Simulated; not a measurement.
# Bi3PO3: a trial structure relaxed, part 2 of 4

Aim: relax a trial structure of Bi3PO3 and see where it ends.

DFT PBE, scalar-relativistic, plane waves, PAW. Earlier steps stand in the parts before.

### 5 The kicked end on a coarse mesh

The end of the kicked run is made exact in the group found at a tolerance of 0.05 Å and reduced to its primitive cell.

Contents of input.yaml:

```yaml
crystal:
  lattice:
    - [4.009396768, -3.7693223974, 0.0]
    - [4.009396768, 3.7693223974, 0.0]
    - [-0.3155569964, 0.0, 5.8460393319]
  atoms:
    - { symbol: Bi, position: [0.4687915732, 0.0078046291, 0.5831490801] }
    - { symbol: Bi, position: [0.0078046291, 0.4687915732, 0.5831490801] }
    - { symbol: Bi, position: [0.5191150636, 0.5191150636, 0.9854761389] }
    - { symbol: P, position: [0.5378487257, 0.5378487257, 0.4317085854] }
    - { symbol: O, position: [0.477607678, 0.8983399832, 0.9291986642] }
    - { symbol: O, position: [0.0833377991, 0.0833377991, 0.552158522] }
    - { symbol: O, position: [0.8983399832, 0.477607678, 0.9291986642] }
basis:
  ecutwfc: 420
kpoints:
  mp_grid: { grid: [4, 4, 4] }
hamiltonian:
  xc: pbe
scf:
  occupations: { method: gaussian, width: 0.1 }
  lower_state_search: "off"
output:
  forces: true
  stress: true
  eigenvalues: true
```

Command:

```console
$ dft run input.yaml --threads 1 --pin off --max-ram 2048MiB --backend cpu --events-out ev --progress --plain --runs-dir out
```

The log of the run, shortened:

```text
[...]
SCF converged after 9 iterations
Free energy (F): -39644.267471 eV
[...]
E sigma→0 (E₀):  -39644.267463 eV
Entropy (-TS):   -0.000015 eV (-0.002 meV/atom)
Fermi energy:    6.640693 eV
[...]
--- Forces (eV/Å), atoms counted from 1 ---
  atom   1  Bi     0.11164835    -0.22711627     0.11476727
  atom   2  Bi     0.11164835     0.22711627     0.11476727
  atom   3  Bi     0.03301776     0.00000000    -0.06035017
  atom   4  P     -0.04984435     0.00000000    -0.02464013
  atom   5  O      0.00243195     0.02941230    -0.04321411
  atom   6  O     -0.21133145     0.00000000    -0.05807357
  atom   7  O      0.00243195    -0.02941230    -0.04321411
[...]
--- Stress (GPa, compression-positive) ---
        2.206085       0.000000      -0.024927
        0.000000       1.306723       0.000000
       -0.024928       0.000000       2.177182
  P = ⅓ Tr σ = 1.8967 GPa (18.967 kbar)
--- Band table (eV; the first three rows and the last of 24) ---
[...]
```

Wall time 28 s (1 thread of Arm Neoverse N1, shared host); peak memory 0.42 GiB.

The probe gives pressure 1.9 GPa, largest force 0.28 eV/Å, gap on this mesh 0.44 eV. A cheap, loose relaxation comes first.

(Part 2 of 4 ends here.)
